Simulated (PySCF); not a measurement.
# La(OH)₃: valence singlet, from a trigonal planar start

Aim: relax La(OH)₃ as a valence singlet from a hand-made trigonal planar geometry, check by its vibrations whether the end is a minimum, and collect its spectrum and constants.

The runs use PySCF 2.14.0; PBE0, basis La lcecp-1-TZVP with ECP46, O def2-TZVP, H def2-TZVP, scalar-relativistic core potentials, no spin–orbit coupling, density fitting.

## Step 1: The system as given

7 atoms, charge 0, spin multiplicity 1.

Bond lengths: La1–O2 2.430 Å, La1–O3 2.430 Å, La1–O4 2.430 Å, O2–H5 0.960 Å, O3–H6 0.960 Å, O4–H7 0.960 Å. Angles: O2–La1–O3 120.0°, O2–La1–O4 120.0°, O3–La1–O4 120.0°, La1–O2–H5 130.0°, La1–O3–H6 130.0°, La1–O4–H7 130.0°.

Coordinates in bohr (charge 0 multiplicity 1):
```
La    0.0000    0.0000    0.0000
O     4.5920    0.0000    0.0000
O    -2.2960    3.9767    0.0000
O    -2.2960   -3.9767    0.0000
H     5.7582   -1.3897    0.0000
H    -1.6756    5.6815    0.0000
H    -4.0826   -4.2918    0.0000
```

## Step 2: Finding the electronic state

One driver script runs all steps and calls PySCF; scf.py shows how it sets up the SCF of each step. The optimiser is the driver's own. After this first run the driver tries any further starts and a stability analysis.

Contents of scf.py:

```python
from pyscf import gto, scf, dft
mol = gto.M(atom='''
La     0.000000     0.000000     0.000000
O      2.430000     0.000000     0.000000
O     -1.215000     2.104400     0.000000
O     -1.215000    -2.104400     0.000000
H      3.047100    -0.735400     0.000000
H     -0.886700     3.006500     0.000000
H     -2.160400    -2.271100     0.000000''',
    basis={'La': 'lcecp-1-TZVP', 'O': 'def2-TZVP', 'H': 'def2-TZVP'},
    ecp={'La': 'lcecp-1-TZVP'},
    charge=0, spin=0)
mf = dft.RKS(mol, xc='PBE0')
mf.grids.atom_grid = (50, 194)
aux = {'La': 'AutoAux', 'O': 'def2-universal-JKFIT', 'H': 'def2-universal-JKFIT'}  # AutoAux: made from the orbital basis by basis_set_exchange (get_aux=1)
mf = mf.density_fit(auxbasis=aux)
mf.conv_tol = 1e-08
mf.diis_space = 10
mf.max_cycle = 60
mf.init_guess = 'minao'
mf.verbose = 4
mf.kernel()
```

Launch:

```sh
> OMP_NUM_THREADS=4 python axn.py task.json out
```

Standard output:

```text
init E= -251.254064367866
  HOMO = -0.5183135601701  LUMO = -0.237691752484407  gap/eV = 7.63611
cycle= 1 E= -258.595554036348  delta_E= -7.34  |g|= 1.53  |ddm|= 14.1
  HOMO = -0.0735713172097291  LUMO = -0.0701418204405484  gap/eV = 0.09332
cycle= 2 E= -254.886994688455  delta_E= 3.71  |g|= 4.19  |ddm|= 3.03
  HOMO = -0.269933017378493  LUMO = -0.0337971614110018  gap/eV = 6.42558
cycle= 3 E= -259.009500018373  delta_E= -4.12  |g|= 0.341  |ddm|= 2.56
  HOMO = -0.28016769112649  LUMO = -0.0961088065312552  gap/eV = 5.00850
cycle= 4 E= -259.047808593065  delta_E= -0.0383  |g|= 0.107  |ddm|= 0.696
  HOMO = -0.276643598562277  LUMO = -0.0816113904934781  gap/eV = 5.30710
cycle= 5 E= -259.050591374192  delta_E= -0.00278  |g|= 0.023  |ddm|= 0.12
  HOMO = -0.278373310201844  LUMO = -0.0799773315385082  gap/eV = 5.39863
cycle= 6 E= -259.050703839375  delta_E= -0.000112  |g|= 0.00374  |ddm|= 0.0161
  HOMO = -0.278774328812734  LUMO = -0.0801207521317977  gap/eV = 5.40564
cycle= 7 E= -259.050706397161  delta_E= -2.56e-06  |g|= 0.00108  |ddm|= 0.00349
  HOMO = -0.27878370480114  LUMO = -0.0801148789843182  gap/eV = 5.40605
cycle= 8 E= -259.050706576791  delta_E= -1.8e-07  |g|= 0.000507  |ddm|= 0.000779
  HOMO = -0.278781284480318  LUMO = -0.0801052049684259  gap/eV = 5.40625
cycle= 9 E= -259.050706628316  delta_E= -5.15e-08  |g|= 1.43e-05  |ddm|= 0.000319
  HOMO = -0.278781433870501  LUMO = -0.0801066411183413  gap/eV = 5.40622
cycle= 10 E= -259.050706628528  delta_E= -2.13e-10  |g|= 3.61e-06  |ddm|= 5.07e-05
  HOMO = -0.278781978273463  LUMO = -0.0801065647375907  gap/eV = 5.40623
Extra cycle  E= -259.050706628532  delta_E= -3.18e-12  |g|= 5.7e-06  |ddm|= 7.99e-06
converged SCF energy = -259.050706628532
```

This step, with its further starts and checks, needed 9.3 s of wall time on 4 threads of Arm Neoverse V1, shared host.

The test of internal stability found no lower closed-shell solution.

## Step 3: Trigonal planar start, valence singlet: relaxation

The program finds C3h symmetry in the start, which this walk keeps. The walk stops when the largest gradient is under 0.0003 Eh/bohr and the energy has settled too.

Edit scf.py of step 2 so:

```diff
@@ -3,7 +3,7 @@
-La     0.000000     0.000000     0.000000
-O      2.430000     0.000000     0.000000
-O     -1.215000     2.104400     0.000000
-O     -1.215000    -2.104400     0.000000
-H      3.047100    -0.735400     0.000000
-H     -0.886700     3.006500     0.000000
-H     -2.160400    -2.271100     0.000000''',
+La    -0.000000     0.000000     0.000000
+O      2.429976    -0.000000     0.000000
+O     -1.214988     2.104421     0.000000
+O     -1.214988    -2.104421     0.000000
+H      3.047062    -0.735386     0.000000
+H     -0.886668     3.006526     0.000000
+H     -2.160393    -2.271140     0.000000''',
@@ -20 +19,0 @@
-mf.init_guess = 'minao'
```

Steps of the walk:

| step | energy (Eh) | change (kJ/mol) | largest symmetric gradient (Eh/bohr) |
| --- | --- | --- | --- |
| 0 | -259.050707 | 0.00 | 0.05028 |
| 1 | -259.075548 | -65.22 | 0.03085 |
| 2 | -259.092299 | -109.20 | 0.01642 |
| 3 | -259.093089 | -111.28 | 0.00391 |
| 4 | -259.093682 | -112.83 | 0.00388 |
| 5 | -259.095627 | -117.94 | 0.02051 |
| 6 | -259.096208 | -119.47 | 0.00333 |
| 7 | -259.096734 | -120.85 | 0.00468 |
| 8 | -259.097200 | -122.07 | 0.01524 |
| 9 | -259.097672 | -123.31 | 0.00327 |
| 10 | -259.097922 | -123.96 | 0.00182 |
| 11 | -259.098139 | -124.53 | 0.00694 |
| 12 | -259.098258 | -124.85 | 0.00084 |
| 13 | -259.098311 | -124.99 | 0.00049 |
| 14 | -259.098333 | -125.04 | 0.00105 |
| 15 | -259.098336 | -125.05 | 0.00002 |

The walk took 59 s.

After 15 steps and 125.1 kJ/mol it ends at D3h: La–O 2.175 Å (×3), O–H 0.954 Å (×3); H–O–La 179.6° (×3), O–La–O 120.0° (×3).

## Step 4: Vibrations and properties at this point

On the finer grid the gradient is checked again; gradients at displacements of ±0.02 bohr then give force constants and infrared intensities.

Edit scf.py of step 3 so:

```diff
@@ -3,7 +3,7 @@
-La    -0.000000     0.000000     0.000000
-O      2.429976    -0.000000     0.000000
-O     -1.214988     2.104421     0.000000
-O     -1.214988    -2.104421     0.000000
-H      3.047062    -0.735386     0.000000
-H     -0.886668     3.006526     0.000000
-H     -2.160393    -2.271140     0.000000''',
+La     0.000000     0.000000    -0.000000
+O      2.147667    -0.344025     0.000000
+O     -0.775899     2.031947    -0.000000
+O     -1.371768    -1.687921     0.000000
+H      3.089879    -0.494954     0.000000
+H     -1.116296     2.923390    -0.000000
+H     -1.973582    -2.428436     0.000000''',
@@ -14 +14 @@
-mf.grids.atom_grid = (50, 194)
+mf.grids.atom_grid = (75, 302)
@@ -17 +17 @@
-mf.conv_tol = 1e-08
+mf.conv_tol = 1e-10
```

The driver hands on the density of the step before, so the log starts near convergence.

Log of the central SCF (cycles and frontier levels):

```text
init E= -259.098214574472
  HOMO = -0.283952241371207  LUMO = -0.0470556430352502  gap/eV = 6.44628
cycle= 1 E= -259.098214574453  delta_E= 1.91e-11  |g|= 1.24e-05  |ddm|= 9.95e-06
  HOMO = -0.283949563793381  LUMO = -0.0470559603373033  gap/eV = 6.44620
cycle= 2 E= -259.098214574389  delta_E= 6.39e-11  |g|= 2.27e-05  |ddm|= 1.74e-05
  HOMO = -0.283951331262605  LUMO = -0.0470558176184142  gap/eV = 6.44626
cycle= 3 E= -259.098214574481  delta_E= -9.18e-11  |g|= 2.63e-07  |ddm|= 1.1e-05
  HOMO = -0.283951313337457  LUMO = -0.0470557691736389  gap/eV = 6.44626
Extra cycle  E= -259.09821457448  delta_E= 9.66e-13  |g|= 2.91e-07  |ddm|= 5.82e-07
converged SCF energy = -259.09821457448
```

The whole step took 58 s.

Geometry: D3h; La–O 2.175 Å (×3), O–H 0.954 Å (×3); H–O–La 180.0° (×3), O–La–O 120.0° (×3).

Harmonic modes (main isotopes):

| symmetry | ω (cm⁻¹) | IR (km/mol) |
| --- | --- | --- |
| a2'' | 43i | 16.8 |
| e' | 56 | 8.0 |
| a2' | 217 | 0.0 |
| e' | 338 | 517 |
| e'' | 441 | 0.0 |
| a2'' | 453 | 545 |
| e' | 530 | 551 |
| a1' | 563 | 0.0 |
| e' | 3968 | 244 |
| a1' | 3968 | 0.0 |

1 mode is imaginary, the largest at 43i cm⁻¹: a saddle point, not a minimum.

Constants and moments:

| Item | Value |
| --- | --- |
| Dipole moment | 0.00 D |
| Highest occupied level | -7.73 eV |
| Lowest empty level | -1.28 eV |
| Rotational constants | 0.1314, 0.1314, 0.06569 cm⁻¹ |
| Zero-point energy (real modes) | 94.9 kJ/mol |
| Principal polarisabilities | 34.3, 55.8, 55.8 bohr³ |
| Principal traceless quadrupole moments about the centre of mass | -2.98, -2.98, 5.97 D Å |

Charges (e) and bond orders:

| atom | Mulliken | Löwdin | polar tensor | Mayer order to La1 |
| --- | --- | --- | --- | --- |
| La1 | 1.66 | 1.13 | 2.61 | – |
| O2,3,4 | -0.84 | -0.51 | -1.18 | 0.73 |
| H5,6,7 | 0.29 | 0.13 | 0.31 | 0.04 |

Mulliken populations on La1 (outside its core potential): s 2.04, p 6.15, d 1.00, f 0.15.

## Step 5: Leaving the saddle point

The start is the last point, displaced along its most imaginary mode.

The program finds C3v symmetry in the start, which this walk keeps. The walk stops when the largest gradient is under 0.0003 Eh/bohr and the energy has settled too.

Edit scf.py of step 4 so:

```diff
@@ -3,7 +3,7 @@
-La     0.000000     0.000000    -0.000000
-O      2.147667    -0.344025     0.000000
-O     -0.775899     2.031947    -0.000000
-O     -1.371768    -1.687921     0.000000
-H      3.089879    -0.494954     0.000000
-H     -1.116296     2.923390    -0.000000
-H     -1.973582    -2.428436     0.000000''',
+La    -0.000000    -0.000000     0.047205
+O      2.147667    -0.344025    -0.120897
+O     -0.775899     2.031947    -0.120897
+O     -1.371768    -1.687921    -0.120897
+H      3.089879    -0.494954    -0.250000
+H     -1.116296     2.923390    -0.250000
+H     -1.973582    -2.428436    -0.250000''',
@@ -14 +14 @@
-mf.grids.atom_grid = (75, 302)
+mf.grids.atom_grid = (50, 194)
@@ -17 +17 @@
-mf.conv_tol = 1e-10
+mf.conv_tol = 1e-08
```

Steps of the walk:

| step | energy (Eh) | change (kJ/mol) | largest symmetric gradient (Eh/bohr) |
| --- | --- | --- | --- |
| 0 | -259.098091 | 0.00 | 0.00892 |
| 1 | -259.098367 | -0.72 | 0.00221 |
| 2 | -259.098395 | -0.80 | 0.00084 |
| 3 | -259.098420 | -0.86 | 0.00067 |
| 4 | -259.098451 | -0.94 | 0.00232 |
| 5 | -259.098469 | -0.99 | 0.00197 |
| 6 | -259.098511 | -1.10 | 0.00091 |
| 7 | -259.098546 | -1.19 | 0.00135 |
| 8 | -259.098585 | -1.30 | 0.00124 |
| 9 | -259.098590 | -1.31 | 0.00077 |
| 10 | -259.098592 | -1.31 | 0.00023 |

The walk took 40 s.

After 10 steps and 1.3 kJ/mol it ends at C3v: La–O 2.169 Å (×3), O–H 0.954 Å (×3); H–O–La 171.6° (×3), O–La–O 116.4° (×3).

## Step 6: Hessian and properties

The same treatment as at the point before.

Edit scf.py of step 5 so:

```diff
@@ -3,7 +3,7 @@
-La    -0.000000    -0.000000     0.047205
-O      2.147667    -0.344025    -0.120897
-O     -0.775899     2.031947    -0.120897
-O     -1.371768    -1.687921    -0.120897
-H      3.089879    -0.494954    -0.250000
-H     -1.116296     2.923390    -0.250000
-H     -1.973582    -2.428436    -0.250000''',
+La    -0.000000    -0.000000     0.116965
+O      2.101322    -0.336602    -0.299758
+O     -0.759156     1.988099    -0.299758
+O     -1.342167    -1.651498    -0.299758
+H      2.989660    -0.478900    -0.617733
+H     -1.080090     2.828571    -0.617733
+H     -1.909570    -2.349671    -0.617733''',
@@ -14 +14 @@
-mf.grids.atom_grid = (50, 194)
+mf.grids.atom_grid = (75, 302)
@@ -17 +17 @@
-mf.conv_tol = 1e-08
+mf.conv_tol = 1e-10
```

Log of the central SCF (cycles and frontier levels):

```text
init E= -259.098625658115
  HOMO = -0.283259304255394  LUMO = -0.0463187437534103  gap/eV = 6.44748
cycle= 1 E= -259.098625658114  delta_E= 1.14e-12  |g|= 2.95e-06  |ddm|= 2.9e-06
  HOMO = -0.283259038777482  LUMO = -0.0463188247848905  gap/eV = 6.44747
Extra cycle  E= -259.098625658111  delta_E= 2.9e-12  |g|= 5.54e-06  |ddm|= 4.3e-06
converged SCF energy = -259.098625658111
```

The whole step needed 74 s of wall time on 4 threads of Arm Neoverse V1, shared host.

Geometry: C3v; La–O 2.169 Å (×3), O–H 0.954 Å (×3); H–O–La 171.6° (×3), O–La–O 116.4° (×3).

Harmonic modes (main isotopes):

```
symmetry  ω (cm⁻¹)  IR (km/mol)  μ (u)
      a1        56         13.4   5.06
       e       132          5.9   5.97
      a2       230          0.0   1.13
       e       313          554   1.14
       e       417         41.2   1.14
      a1       439          466   1.22
       e       533          501   9.26
      a1       570         28.3   8.01
       e      3969          236   1.07
      a1      3969         19.7   1.07
```

Every mode is real; the point is a minimum.

Properties at this point:

| Property | Result |
| --- | --- |
| Dipole moment | 1.67 D |
| Highest occupied level | -7.71 eV |
| Lowest empty level | -1.26 eV |
| Rotational constants | 0.1298, 0.1298, 0.0688 cm⁻¹ |
| Zero-point energy | 95.7 kJ/mol |
| Principal polarisabilities | 35.5, 55.3, 55.3 bohr³ |
| Principal traceless quadrupole moments about the centre of mass | -3.64, -3.64, 7.29 D Å |
| Entropy at 298.15 K and 1 bar | 357.8 J/(mol K) |
| Heat capacity Cp at 298.15 K | 111.1 J/(mol K) |
| Enthalpy at 298.15 K above 0 K | 22.87 kJ/mol |
| Rotational symmetry number | 3 |

Charges (e) and bond orders:

| atom | Mulliken | Löwdin | polar tensor | Mayer order to La1 |
| --- | --- | --- | --- | --- |
| La1 | 1.64 | 1.11 | 2.57 | – |
| O2,3,4 | -0.84 | -0.50 | -1.16 | 0.74 |
| H5,6,7 | 0.29 | 0.13 | 0.31 | 0.04 |

Mulliken populations on La1 (outside its core potential): s 2.05, p 6.14, d 1.03, f 0.15.

## Step 7: The points found, side by side

| spin | group | bonds | imaginary modes (cm⁻¹) | ΔE (kJ/mol) | with zero-point energy |
| --- | --- | --- | --- | --- | --- |
| valence singlet (4f shell in the core) | C3v | La–O 2.169 Å (×3), O–H 0.954 Å (×3) | none | 0.0 | 0.0 |
| valence singlet (4f shell in the core) | D3h | La–O 2.175 Å (×3), O–H 0.954 Å (×3) | 43i | 1.1 | – |

## Step 8: Real-space pictures of the lowest minimum

The plane holds La1 at (0.00, 0.00), O2 at (2.17, 0.00), O3 at (-0.96, 1.94), H5 at (3.11, 0.04), H6 at (-1.34, 2.81) Å. Columns run from x = -3.45 to 5.55 Å, rows from y = 5.25 (top) to -1.95 Å, in steps of 0.3 Å. Electrons inside core potentials are absent.

Density (cut at 5 e/Å³):

Ten steps from '0' (0.000 e/Å³) to '9' (5.000 e/Å³), finer at the low end (step k begins (100^(k/10) - 1)/99 of the way up):
```
0000000000000000000000000000000
0000000000000000000000000000000
0000000000000000000000000000000
0000000000000000000000000000000
0000000000000000000000000000000
0000000000000000000000000000000
0000011221000000000000000000000
0000023543210000000000000000000
0000135765321000000000000000000
0000136887542100000000000000000
0000146999753100000000000000000
0000247999853100000000000000000
0000136999853210000000000000000
0000135687643211111111000000000
0000123455555432233332100000000
0000012345777753356654310000000
0000001257766775579986531000000
0000001357600675689998742000000
0000001357600675689998742000000
0000001257766775579986431000000
0000001235777754356654210000000
0000011234555532233332100000000
0000011233333211111111000000000
0000011233221100000000000000000
0000001222211000000000000000000
```

ELF (0 where the density is under 0.005 e/Å³):

Ten even steps from '0' (0.00) to '9' (0.99):
```
0000000000000000000000000000000
0000000000000000000000000000000
0000000000000000000000000000000
0000000000000000000000000000000
0000002210000000000000000000000
0000045542000000000000000000000
0000467774100000000000000000000
0001479986321100000000000000000
0001479997543210000000000000000
0001368987765410000000000000000
0001257736886410000000000000000
0001367791886200000100000000000
0012478846873000013321000000000
0013578887521100035531000000000
0002456642236630157653221000000
0000111113788971278865654300000
0000000158845882388878986500000
0000000389500483382279997630000
0000000489500483382279997530000
0000000168845882388877876400000
0000000026889971278875443200000
0001122111468740157753210000000
0001344421112210035542100000000
0001345654100000013321000000000
0001245665310000001110000000000
```

Highest occupied orbital at -7.71 eV (sign arbitrary; one member if degenerate):

Ten even steps from '0' (-0.36 Å^-3/2) to '9' (0.36 Å^-3/2):
```
4444444444444444444444444444444
4444455544444444444444444444444
4445555554444444444444444444444
4555555555444444444444444444444
5555555555444444444444444444444
5555555554444444444444444444444
5555555554444444444444444444444
5555555554444444444444444444444
5555555554444444444444444444444
5555556654444444444444444444444
5555556762234444444444444444444
5555566890234444444444444444444
5555556752234444444444444444444
5555555554444444444444444444444
5555555554445544444444444555544
5555555555555554433344455555544
5555555555555554431244555555554
5555555555555554430255555555554
5555555555545555445976555555554
5555555555555555556776555555554
5555555555555555556665555555554
5555555555555555555555555555554
5555555666555555555555555555544
5555556666555555555555555555544
5555556666655555555555555555444
```

Making the fields took 1.3 s.

## Step 9: Results

| quantity | value |
| --- | --- |
| minimum | valence singlet (4f shell in the core), C3v |
| geometry | La–O 2.169 Å (×3), O–H 0.954 Å (×3); H–O–La 171.6° (×3), O–La–O 116.4° (×3) |
| wavenumbers (cm⁻¹) | 56 (a1), 132 (e), 230 (a2), 313 (e), 417 (e), 439 (a1), 533 (e), 570 (a1), 3969 (e), 3969 (a1) |
| dipole moment | 1.67 D |
| highest occupied, lowest empty level | -7.71, -1.26 eV |
| polar-tensor charge of La1 | +2.57 e |
| zero-point energy | 95.7 kJ/mol |
| entropy at 298.15 K | 357.8 J/(mol K) |

**Reading.** From C3h at the start the molecule goes to a C3v minimum, after a stop at a saddle point 1.1 kJ/mol higher, from which it was pushed off along an imaginary mode. In the infrared the band at 313 cm⁻¹ (e) leads. Other starts or spin states, not run here, may lie lower. Spin–orbit coupling is left out.

The search up to here took 4 min.
